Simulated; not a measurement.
**Mg: surface core-level shifts**

Program: the unnamed code. Level of theory: DFT LDA, with the methods named in each step. These are calculated values, not measurements.

## 1. The system as given

The structure is hexagonal, space group P6_3/mmc (No. 194). The conventional cell has a = 3.135 Å, b = 3.135 Å, c = 5.078 Å, α = 90.00°, β = 90.00°, γ = 120.00°. Mg (site symmetry -6m2) has 12 Mg at 3.12 to 3.13 Å as nearest neighbours.

Coordinates:

```xyz
2
Lattice="3.1346 0.0000 0.0000 -1.5673 2.7147 0.0000 0.0000 0.0000 5.0781" Properties=species:S:1:pos:R:3 pbc="T T T"
Mg    0.0000    1.8098    1.2695
Mg    1.5673    0.9049    3.8086
```

Elk's input and logs are in atomic units (hartree, bohr).

Atoms are numbered in the order of the input: Mg1, Mg2.

## 2. Bulk cell relaxed, PAW

Input file input.yaml:

```yaml
crystal:
  lattice:
    - [3.134629673, 0.0, 0.0]
    - [-1.5673148365, 2.7146689283, 0.0]
    - [0.0, 0.0, 5.0781000703]
  atoms:
    - { symbol: Mg, position: [0.3333333333, 0.6666666667, 0.25] }
    - { symbol: Mg, position: [0.6666666667, 0.3333333333, 0.75] }
kpoints:
  mp_grid: { grid: [16, 16, 9] }
scf:
  occupations: { method: fermi_dirac, width: 0.1 }
hamiltonian:
  xc: lda
  pseudopotentials: { kind: paw }
output:
  forces: true
  stress: true
relax:
  f_tol: 0.005
  max_steps: 40
  cell: {}
```

Launch:

```bash
> dft run input.yaml --threads 2 --pin off --max-ram 4096MiB --backend cpu --events-out ev --progress --plain --runs-dir out
```

What time and memory should one allow on 2 threads of Arm Neoverse V1, shared host?

About 5.1 s, with a peak of 0.35 GiB.
